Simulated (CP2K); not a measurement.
# GeSiH4F (SMILES F[SiH][GeH3]) at GFN1-xTB

Aim: the vertical doublet–quartet gap of GeSiH4F at GFN1-xTB, from 2 runs. 

The calculation is run with CP2K 2026.2.

4 further runs of the same task are left out: 1 that didn't finish, 3 set aside as unsound or not needed. Runs told in other sessions of the task aren't counted.

## (1) Starting point

The species is GeSiH4F (7 atoms), meant as a doublet with charge 0. SMILES: `F[SiH][GeH3]`. The shape is that of a PBE0-D4/def2-TZVP optimisation.

Bond lengths: F1–Si2 1.610 Å, Si2–Ge3 2.386 Å, Si2–H4 1.494 Å, Ge3–H5 1.538 Å, Ge3–H6 1.535 Å, Ge3–H7 1.540 Å. Angles: F1–Si2–Ge3 110.1°, F1–Si2–H4 106.6°, Ge3–Si2–H4 113.1°, Si2–Ge3–H5 107.6°, Si2–Ge3–H6 109.9°, Si2–Ge3–H7 112.2°, H5–Ge3–H6 109.0°, H5–Ge3–H7 109.1°, H6–Ge3–H7 109.0°.

## (2) A single-point energy at GFN1-xTB

Contents of molecule.xyz:

```xyz
7

F     -0.828200    -1.797600     1.409500
Si    -0.880400    -1.140500    -0.059400
Ge     0.333800     0.913400    -0.081600
H     -0.325400    -2.158700    -1.001700
H      0.289700     1.465200    -1.516000
H     -0.331000     1.924700     0.863100
H      1.802700     0.725500     0.340400
```

Contents of gas.inp:

```
&GLOBAL
  PROJECT_NAME gas
  RUN_TYPE ENERGY
  PRINT_LEVEL MEDIUM
&END GLOBAL
&FORCE_EVAL
  METHOD QUICKSTEP
  &DFT
    MULTIPLICITY 2
    UKS T
    # Quickstep
    &QS
      METHOD XTB
      EPS_DEFAULT 1.0E-10
      &XTB
        GFN_TYPE 1
        CHECK_ATOMIC_CHARGES F
      &END XTB
    &END QS
    # isolated system
    &POISSON
      PERIODIC NONE
      POISSON_SOLVER ANALYTIC
    &END POISSON
    &SCF
      SCF_GUESS ATOMIC
      EPS_SCF 1.0E-06
      MAX_SCF 40
      &OT
        MINIMIZER CG
        PRECONDITIONER FULL_ALL
      &END OT
      &OUTER_SCF
        EPS_SCF 1.0E-06
        MAX_SCF 10
      &END OUTER_SCF
    &END SCF
    # extra output
    &PRINT
      &MOMENTS
        PERIODIC F
        REFERENCE COM
        MAX_MOMENT 1
      &END MOMENTS
      &MO_CUBES
        NLUMO 1
        NHOMO -1
        WRITE_CUBE F
      &END MO_CUBES
      &HIRSHFELD OFF
      &END HIRSHFELD
    &END PRINT
  &END DFT
  &SUBSYS
    &CELL
      ABC 12.7 14.1 12.9
      PERIODIC NONE
    &END CELL
    &TOPOLOGY
      COORD_FILE_NAME molecule.xyz
      COORD_FILE_FORMAT XYZ
      &CENTER_COORDINATES
      &END CENTER_COORDINATES
    &END TOPOLOGY
  &END SUBSYS
&END FORCE_EVAL
```

The run is started by

```
$ OMP_NUM_THREADS=1 cp2k.psmp -i gas.inp -o gas.out
```

The program printed:

```text
CP2K| version string:                                       CP2K version 2026.2
[...]
 GLOBAL| Method name                                                        CP2K
[...]
 GLOBAL| Run type                                                         ENERGY
[...]
                             - Atoms:                                          7
[...]
                             - Spherical basis functions:                     30
[...]
 Number of electrons:                                                         10
[...]
     1 OT CG       0.15E+00    0.0     0.07552537       -10.6858149633 -1.07E+01
[...]
    20 OT CG       0.12E+00    0.0     0.00000043       -10.8291419926 -3.76E-11
  *** SCF run converged in    20 steps ***
[...]
 TB_DIPOLE| Moment [Debye]         -0.95171065      -0.51102447      -1.26353874
 TB_DIPOLE| Derivative [a.u.]       0.00000000       0.00000000       0.00000000
[...]
 ENERGY| Total FORCE_EVAL ( QS ) energy [hartree]            -10.829141992605857
[...]
```

Wall time 0.77 s (1 thread of Arm Neoverse V1, shared host); peak memory 0.15 GiB.

## (3) The quartet at the same level

molecule.xyz is that of step 2.

Contents of job.inp:

```
&GLOBAL
    PROJECT_NAME job
    RUN_TYPE ENERGY
    PRINT_LEVEL MEDIUM
&END
&FORCE_EVAL
    METHOD QUICKSTEP
    &DFT
        CHARGE 0
        MULTIPLICITY 4
        SPIN_POLARIZED T
        &QS
            METHOD XTB
            EPS_DEFAULT 1.0E-10
            &XTB
                GFN_TYPE 1
                CHECK_ATOMIC_CHARGES F
            &END
        &END
        # no periodic images
        &POISSON
            PERIODIC NONE
            POISSON_SOLVER ANALYTIC
        &END
        &SCF
            SCF_GUESS ATOMIC
            EPS_SCF 1.0E-06
            MAX_SCF 40
            &OT ON
                MINIMIZER CG
                PRECONDITIONER FULL_ALL
            &END
            &OUTER_SCF
                EPS_SCF 1.0E-06
                MAX_SCF 10
            &END
        &END
        &PRINT
            &MOMENTS
                PERIODIC F
                REFERENCE COM
                MAX_MOMENT 1
            &END
            &MO_CUBES
                NLUMO 1
                NHOMO -1
                WRITE_CUBE F
            &END
            &HIRSHFELD OFF
            &END
        &END
    &END
    # structure
    &SUBSYS
        &CELL
            ABC [angstrom] 12.7 14.1 12.9
            PERIODIC NONE
        &END
        &TOPOLOGY
            COORD_FILE_NAME molecule.xyz
            COORD_FILE_FORMAT XYZ
            &CENTER_COORDINATES
            &END
        &END
    &END
&END
```

The run is started by

```
$ OMP_NUM_THREADS=1 cp2k.psmp -i job.inp > job.out 2>&1
```

The program printed:

```text
CP2K| version string:                                       CP2K version 2026.2
[...]
 GLOBAL| Method name                                                        CP2K
[...]
 GLOBAL| Run type                                                         ENERGY
[...]
                             - Atoms:                                          7
[...]
                             - Spherical basis functions:                     30
[...]
 Number of electrons:                                                         11
[...]
     1 OT CG       0.15E+00    0.0     0.06847714       -10.5450412284 -1.05E+01
[...]
    23 OT CG       0.24E+00    0.0     0.00000093       -10.6474730219 -1.94E-10
  *** SCF run converged in    23 steps ***
[...]
 TB_DIPOLE| Moment [Debye]         -0.66572772      -0.64377319      -1.73756211
 TB_DIPOLE| Derivative [a.u.]       0.00000000       0.00000000       0.00000000
[...]
 ENERGY| Total FORCE_EVAL ( QS ) energy [hartree]            -10.647473021897460
[...]
```

Run time: 0.83 s. Hardware: 1 thread of Arm Neoverse V1, shared host; peak memory 0.15 GiB.

## (4) What came out

At GFN1-xTB:

| quantity | value |
| --- | --- |
| doublet: total energy | -10.82914 Eh |
| doublet: dipole moment (from atomic charges alone) | 1.66 D |
| doublet: HOMO energy (highest over α and β) | -9.50 eV |
| doublet: dispersion energy | -4.89 kJ/mol |
| quartet: total energy | -10.64747 Eh |
| quartet: dipole moment (from atomic charges alone) | 1.97 D |
| quartet: HOMO energy (highest over α and β) | -6.41 eV |
| quartet: dispersion energy | -4.89 kJ/mol |
| vertical energy of the quartet above the doublet | 4.943 eV |

The method runs without spin polarisation, so open shells lack the exchange term that lowers high spin: such gaps come out too high and can have the wrong sign. At this shape the quartet lies 4.94 eV (114 kcal/mol) above the doublet. The dipole (doublet) comes from point charges on the atoms alone, without atomic dipoles, so it is partial. The dipole (quartet) comes from point charges on the atoms alone, without atomic dipoles, so it is partial.
